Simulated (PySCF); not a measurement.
# One shape, several levels: C2H3Br (vinyl bromide)

We compute a comparison of 6 runs (CAM-B3LYP/aug-cc-pVDZ, PBE/aug-cc-pVDZ, SVWN5/aug-cc-pVDZ, wB97M-V/aug-cc-pVDZ, wB97X/aug-cc-pVDZ, CCSD(T)/aug-cc-pVDZ) of C2H3Br (vinyl bromide). The job is set up through a Python script.

The calculation is run with PySCF 2.14.0.

## Step 1: The structure to begin with

C2H3Br has 6 atoms, charge 0, and is taken as a singlet. SMILES: `C=CBr`. Geometry: relaxed at PBE0-D4/def2-TZVP.

Bond lengths: C1–C2 1.319 Å, C2–Br3 1.881 Å, C1–H4 1.083 Å, C1–H5 1.084 Å, C2–H6 1.082 Å. Angles: C1–C2–Br3 123.4°, C1–C2–H6 124.1°, Br3–C2–H6 112.6°, C2–C1–H4 122.5°, C2–C1–H5 119.4°, H4–C1–H5 118.1°.

## Step 2: The energy at CAM-B3LYP/aug-cc-pVDZ (run 1)

input.xyz reads:

```xyz
6

C     -0.550460     0.207600    -0.473000
C      0.418150     0.025740     0.403150
Br     1.201850    -1.649360     0.746820
H     -0.963860    -0.603240    -1.059290
H     -0.955390     1.202650    -0.619610
H      0.849720     0.816610     1.001930
```

job.py reads:

```python
from pyscf import gto, dft

mol = gto.M(
    atom='input.xyz',
    basis='aug-cc-pvdz',
    verbose=3,
    charge=0,
    max_memory=1860,
)

myscf = dft.RKS(mol)
myscf.xc = 'cam-b3lyp'
myscf.grids.level = 5
myscf.conv_tol = 1e-10
myscf.kernel()
if not myscf.converged:
    myscf = myscf.newton().run(myscf.mo_coeff, myscf.mo_occ)

etot = myscf.e_tot
print(f'total energy: {etot:.8f} hartree')
```

Launch:

```bash
$ OMP_NUM_THREADS=1 python job.py
```

The log of the run:

```text
converged SCF energy = -2652.20062264126
total energy: -2652.20062264 hartree
```

Wall time 37 s (1 thread of Intel Xeon at 2.70GHz, shared host); peak memory 0.58 GiB.

## Step 3: The energy at PBE/aug-cc-pVDZ (run 2)

calc.py reads:

```python
from pyscf import gto, dft

mol = gto.M(
    atom=[
    ('C', (-0.550460, 0.207600, -0.473000)),
    ('C', (0.418150, 0.025740, 0.403150)),
    ('Br', (1.201850, -1.649360, 0.746820)),
    ('H', (-0.963860, -0.603240, -1.059290)),
    ('H', (-0.955390, 1.202650, -0.619610)),
    ('H', (0.849720, 0.816610, 1.001930)),
],
    verbose=4,
    basis='aug-cc-pvdz',
    max_memory=1860,
    spin=0,
)

calc0 = dft.RKS(mol, xc='pbe')
calc0.grids.level = 5
calc0.conv_tol = 1e-10
calc0.kernel()
if not calc0.converged:
    calc0 = calc0.newton().run(calc0.mo_coeff, calc0.mo_occ)

energy = calc0.e_tot
print('E(%s) = %.9f' % ('PBE', energy))
```

Launch:

```bash
$ OMP_NUM_THREADS=1 python calc.py
```

The log of the run:

```text
PySCF version 2.14.0

[... 77 lines left out ...]
converged SCF energy = -2651.63159274162
E(PBE) = -2651.631592742
```

It took 20 s on 1 thread of Intel Xeon at 2.70GHz, shared host; peak memory 0.57 GiB.

Runs 3 to 5 aren't shown in full; the table further down has their settings and results.

## Step 4: A single-point energy at CCSD(T)/aug-cc-pVDZ (run 6)

run.py reads:

```python
from pyscf import gto, cc

mol = gto.M(
    atom='''
C   -0.550460   0.207600  -0.473000
C    0.418150   0.025740   0.403150
Br   1.201850  -1.649360   0.746820
H   -0.963860  -0.603240  -1.059290
H   -0.955390   1.202650  -0.619610
H    0.849720   0.816610   1.001930
''',
    basis='aug-cc-pvdz',
    charge=0,
    verbose=3,
    max_memory=1860,
)

myscf = mol.RHF()
myscf.conv_tol = 1e-10
myscf.kernel()
if not myscf.converged:
    myscf = myscf.newton().run(myscf.mo_coeff, myscf.mo_occ)

mycc = cc.CCSD(myscf, frozen=11)
mycc.kernel()
e_t = mycc.ccsd_t()
e_tot = mycc.e_tot + e_t
print(f'total energy: {e_tot:.8f} hartree')
```

Launch:

```bash
$ OMP_NUM_THREADS=1 python run.py
```

The log of the run:

```text
converged SCF energy = -2649.8492451181
E(CCSD) = -2650.299707936749  E_corr = -0.4504628186536143
CCSD(T) correction = -0.016862801208893
total energy: -2650.31657074 hartree
```

It took 61 s on 1 thread of Intel Xeon at 2.70GHz, shared host; peak memory 0.81 GiB.

## Step 5: All runs side by side

```
run                  level  nlc grid  integration grid   energy (Eh)  dipole moment (D) of the reference  HOMO energy (eV)  LUMO energy (eV)  wall time
  1  CAM-B3LYP/aug-cc-pVDZ         –                 5  -2652.200623                                1.51             -8.75              0.38       37 s
  2        PBE/aug-cc-pVDZ         –                 5  -2651.631593                                1.37             -6.33             -1.42       20 s
  3      SVWN5/aug-cc-pVDZ         –                 5  -2647.836969                                1.39             -6.48             -1.63       11 s
  4    wB97M-V/aug-cc-pVDZ         1                 5  -2651.938929                                1.52             -9.65              0.45       86 s
  5      wB97X/aug-cc-pVDZ         –                 5  -2652.129632                                1.54             -9.76              1.21       39 s
  6    CCSD(T)/aug-cc-pVDZ         –                 –  -2650.316571                                1.75             -9.95              0.98       61 s
```

## Step 6: What came out

| quantity | value |
| --- | --- |
| run 6: total energy | -2650.31657 Eh |
| run 6: dipole moment (Hartree–Fock density) | 1.75 D |
| run 6: HOMO energy (Hartree–Fock orbitals) | -9.95 eV |
| run 6: LUMO energy (Hartree–Fock orbitals) | 0.98 eV |
| run 6: HOMO–LUMO gap (Hartree–Fock orbitals) | 10.93 eV |
| run 6: correlation energy (11 core orbitals frozen) | -467.3 mEh |
| run 6: (T) correction | -16.86 mEh |
| run 6: T1 diagnostic | 0.009 |

Over runs 1, 2, 3, 4, 5 the dipole moment (its size) runs from 1.37 D (PBE/aug-cc-pVDZ) to 1.54 D (wB97X/aug-cc-pVDZ). Over runs 1, 2, 3, 4, 5 the HOMO–LUMO gap runs from 4.85 eV (SVWN5/aug-cc-pVDZ) to 10.98 eV (wB97X/aug-cc-pVDZ). Totals of different functionals can't be ranked against each other. All runs together took 4.3 min, the longest 86 s.
